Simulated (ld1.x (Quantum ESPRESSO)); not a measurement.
**Osmium: generating and testing an ultrasoft potential**

Aim: build the potential from the settings below, then test how well it stands in for the atom: other configurations, scattering, ghost states and the plane-wave cutoff that it needs.

Method: ld1.x (Quantum ESPRESSO) 7.5, LDA (PW92), scalar-relativistic.

## Step 1: Starting point

The settings as typed:

```
element                 : osmium (Os, Z = 76)
type                    : ultrasoft
frozen core             : [Kr] 4d10 4f14
valence charge          : 16
reference configuration : 5s2 5p6 5d6 6s2 6p0
partial waves           : 5s (bound): rcut 1.30, rcutus 1.40 bohr; 6s (bound): rcut 1.30, rcutus 1.40 bohr; 5p (bound): rcut 1.55, rcutus 1.75 bohr; 6p (bound, empty): rcut 1.55, rcutus 1.75 bohr; 5d (bound): rcut 1.70, rcutus 2.00 bohr; 5d channel at 1.75 Ry: rcut 1.70, rcutus 2.00 bohr
local potential         : all-electron potential smoothed inside 1.25 bohr (lloc = -2)
core correction         : not asked for
augmentation charge     : built from norm-conserving waves at rcut, not smoothed further
```

## Step 2: The generation run

Contents of Os.in:

```
 &input
   title='Os', zed=76., rel=1, dft='PW', iswitch=3,
   config='[Xe] 4f14 5d6 6s2 6p0',
   nld=3, rlderiv=2.20, eminld=-9.0, emaxld=5.0, deld=0.04
 /
 &inputp
   pseudotype=3, tm=.true., lloc=-2, rcloc=1.25,
   nlcc=.false.,
   file_pseudopw='Os.UPF', file_wfcaegen='ae.wfc', file_wfcncgen='nc.wfc', file_beta='beta', file_chi='chi', file_wfcusgen='us.wfc'
 /
6
5S  1  0   2.00   0.00  1.30  1.40  0.0
6S  2  0   2.00   0.00  1.30  1.40  0.0
5P  2  1   6.00   0.00  1.55  1.75  0.0
6P  3  1   0.00   0.00  1.55  1.75  0.0
5D  3  2   6.00   0.00  1.70  2.00  0.0
5D  3  2   0.00   1.75  1.70  2.00  0.0
 &test
   configts(1)='5s2 5p6 5d6 6s2 6p0'
 /
```

Run with:

```
$ ld1.x < Os.in > Os.out
```

The output, Os.out (without the banner and most projector matrices):

```text
     Program LD1 v.7.5
     --------------------------- All-electron run ----------------------------

     Os
     scalar relativistic calculation

     atomic number is 76.00
     dft =PW   lsd =0 sic =0 latt =0  beta=0.20 tr2=1.0E-14
     Exchange-correlation= PW
                           (   1   4   0   0   0   0   0)
     mesh =1275 r(mesh) =  98.91557 a.u. xmin = -7.00 dx = 0.01250
     1 Ry =  13.60569312 eV, c = 137.03599908

     n l     nl                  e(Ry)          e(Ha)          e(eV)
     1 0     1S 1( 2.00)     -5425.6566     -2712.8283    -73819.8188
     2 0     2S 1( 2.00)      -945.0196      -472.5098    -12857.6471
     2 1     2P 1( 6.00)      -823.1408      -411.5704    -11199.4012
     3 0     3S 1( 2.00)      -219.8873      -109.9436     -2991.7187
     3 1     3P 1( 6.00)      -184.1091       -92.0546     -2504.9323
     4 0     4S 1( 2.00)       -46.3538       -23.1769      -630.6758
     4 1     4P 1( 6.00)       -34.6153       -17.3076      -470.9645
     3 2     3D 1(10.00)      -144.0872       -72.0436     -1960.4056
     5 0     5S 1( 2.00)        -6.7499        -3.3750       -91.8377
     5 1     5P 1( 6.00)        -3.7524        -1.8762       -51.0547
     4 2     4D 1(10.00)       -20.0447       -10.0223      -272.7214
     4 3     4F 1(14.00)        -3.8436        -1.9218       -52.2952
     5 2     5D 1( 6.00)        -0.4749        -0.2375        -6.4616
     6 0     6S 1( 2.00)        -0.4688        -0.2344        -6.3789
     6 1     6P 1( 0.00)        -0.1024        -0.0512        -1.3928

     final scf error:  6.4E-15 reached in  31 iterations

     Etot =  -34488.030948 Ry,  -17244.015474 Ha, -469233.565489 eV

     Ekin =   38225.054921 Ry,   19112.527460 Ha,  520078.366860 eV
     Encl =  -85499.507597 Ry,  -42749.753799 Ha,-1163280.062536 eV
     Eh   =   13443.101133 Ry,    6721.550566 Ha,  182902.708633 eV
     Exc  =    -656.679404 Ry,    -328.339702 Ha,   -8934.578446 eV

     normalization and overlap integrals

     s(1S/1S) =  1.000000  <r> =   0.0177  <r2> =    0.0004  r(max) =   0.0110
     s(2S/2S) =  1.000000  <r> =   0.0749  <r2> =    0.0066  r(max) =   0.0636
     s(2P/2P) =  1.000000  <r> =   0.0673  <r2> =    0.0055  r(max) =   0.0520
     s(3S/3S) =  1.000000  <r> =   0.1940  <r2> =    0.0431  r(max) =   0.1794
     s(3P/3P) =  1.000000  <r> =   0.1947  <r2> =    0.0439  r(max) =   0.1772
     s(4S/4S) =  1.000000  <r> =   0.4321  <r2> =    0.2107  r(max) =   0.4042
     s(4P/4P) =  1.000000  <r> =   0.4597  <r2> =    0.2404  r(max) =   0.4250
     s(3D/3D) =  1.000000  <r> =   0.1763  <r2> =    0.0364  r(max) =   0.1450
     s(5S/5S) =  1.000000  <r> =   1.0049  <r2> =    1.1342  r(max) =   0.9110
     s(5P/5P) =  1.000000  <r> =   1.1689  <r2> =    1.5487  r(max) =   1.0323
     s(4D/4D) =  1.000000  <r> =   0.4893  <r2> =    0.2771  r(max) =   0.4357
     s(4F/4F) =  1.000000  <r> =   0.5565  <r2> =    0.3822  r(max) =   0.4042
     s(5D/5D) =  1.000000  <r> =   1.8167  <r2> =    3.9959  r(max) =   1.3590
     s(6S/6S) =  1.000000  <r> =   2.9635  <r2> =   10.0486  r(max) =   2.4763
     s(6P/6P) =  1.000000  <r> =   4.5319  <r2> =   24.2427  r(max) =   3.5140

     ------------------------ End of All-electron run ------------------------

     --------------------- Generating US pseudopotential ---------------------

      Generating local potential from pseudized AE potential:
      Matching radius rcloc =   1.2500
      Enforcing V''(0)=0 (lloc=-2)

      Local pseudo, rcloc= 1.245 Estimated cut-off energy=    20.47 Ry

      Wfc   5S  rcut= 1.309  Using Troullier-Martins method
      Wfc-us  5S rcutus= 1.411  Estimated cut-off energy=    26.83 Ry

      Wfc   6S  rcut= 1.309  Using Troullier-Martins method
      Wfc-us  6S rcutus= 1.411  Estimated cut-off energy=    51.07 Ry

      Wfc   5P  rcut= 1.559  Using Troullier-Martins method
      Wfc-us  5P rcutus= 1.767  Estimated cut-off energy=    27.26 Ry

      Wfc   6P  rcut= 1.559  Using Troullier-Martins method
      Wfc-us  6P rcutus= 1.767  Estimated cut-off energy=    49.63 Ry

      Wfc   5D  rcut= 1.681  Using Troullier-Martins method
      Wfc-us  5D rcutus= 2.002  Estimated cut-off energy=    28.81 Ry

      Wfc   5D  rcut= 1.681  Using Troullier-Martins method
      Wfc-us  5D rcutus= 2.002  Estimated cut-off energy=    47.12 Ry

     ------------------- End of pseudopotential generation -------------------

     [... the all-electron block is printed once more ...]


     Computing logarithmic derivative in   2.19907
     Computing logarithmic derivative in   2.19907
     Computing the partial wave expansion
     R is outside the sphere for l=    0 j= 0.00
     R is outside the sphere for l=    0 j= 0.00
     R is outside the sphere for l=    1 j= 0.00
     R is outside the sphere for l=    1 j= 0.00
     R is outside the sphere for l=    2 j= 0.00
     R is outside the sphere for l=    2 j= 0.00

     ---------------------- Testing the pseudopotential ----------------------

     Os
     scalar relativistic calculation

     atomic number is 76.00   valence charge is 16.00
     dft =PW   lsd =0 sic =0 latt =0  beta=0.20 tr2=1.0E-14
     mesh =1275 r(mesh) =  98.91557 xmin = -7.00 dx = 0.01250

     n l     nl             e AE (Ry)        e PS (Ry)    De AE-PS (Ry)
     1 0     5S   1( 2.00)       -6.74995       -6.87013        0.12018  !
     2 1     5P   1( 6.00)       -3.75245       -3.86860        0.11615  !
     3 2     5D   1( 6.00)       -0.47492       -0.57477        0.09985  !
     2 0     6S   1( 2.00)       -0.46884       -0.37514       -0.09370  !
     3 1     6P   1( 0.00)       -0.10237       -0.09675       -0.00562  !

     eps = 2.1E-15  iter = 21

     Etot =  -34488.030948 Ry,  -17244.015474 Ha, -469233.565489 eV
     Etotps =  -182.802026 Ry,     -91.401013 Ha,   -2487.148262 eV

     Ekin =      60.443815 Ry,      30.221908 Ha,     822.380001 eV
     Encl =    -381.977623 Ry,    -190.988812 Ha,   -5197.070322 eV
     Ehrt =     147.246351 Ry,      73.623175 Ha,    2003.388660 eV
     Ecxc =     -17.956470 Ry,      -8.978235 Ha,    -244.310223 eV
     Epseu=       9.441902 Ry,       4.720951 Ha,     128.463623 eV

     ---------------------- End of pseudopotential test ----------------------
```

It took 3.3 s on 1 thread of Neoverse-V1, shared host. This counts the later configuration tests of the new file too.

All-electron and pseudo partial waves u(r) = r·R(r), from the program's wave files:

```
r (bohr)    5s AE   5s PS    6p AE    6p PS
   0.100   0.1962  0.3545  -0.0482  -0.0163
   0.200   0.1591  0.6866  -0.0309  -0.0622
   0.300  -0.5714  0.9765   0.0994  -0.1294
   0.400  -0.5535  1.2081   0.1121  -0.2061
   0.500  -0.0547  1.3716   0.0356  -0.2790
   0.600   0.4947  1.4630  -0.0616  -0.3359
   0.700   0.8984  1.4852  -0.1405  -0.3682
   0.800   1.1204  1.4463  -0.1877  -0.3717
   0.900   1.1923  1.3592  -0.2033  -0.3473
   1.000   1.1607  1.2385  -0.1930  -0.2998
   1.100   1.0682  1.0995  -0.1636  -0.2367
   1.200   0.9460  0.9554  -0.1216  -0.1662
   1.300   0.8151  0.8165  -0.0720  -0.0951
   1.400   0.6882  0.6882  -0.0189  -0.0282
   1.500   0.5721  0.5721   0.0352   0.0327
   1.600   0.4700  0.4700   0.0881   0.0878
   1.700   0.3825  0.3825   0.1386   0.1386
   1.800   0.3090  0.3090   0.1860   0.1860
   1.900   0.2481  0.2481   0.2298   0.2298
   2.000   0.1982  0.1982   0.2699   0.2699
   2.100   0.1577  0.1577   0.3061   0.3061
   2.200   0.1251  0.1251   0.3385   0.3385
   2.300   0.0988  0.0988   0.3674   0.3674
   2.400   0.0780  0.0780   0.3929   0.3929
   2.500   0.0614  0.0614   0.4151   0.4151
   2.600   0.0482  0.0482   0.4344   0.4344
```

(Continued in part 2 of 2.)
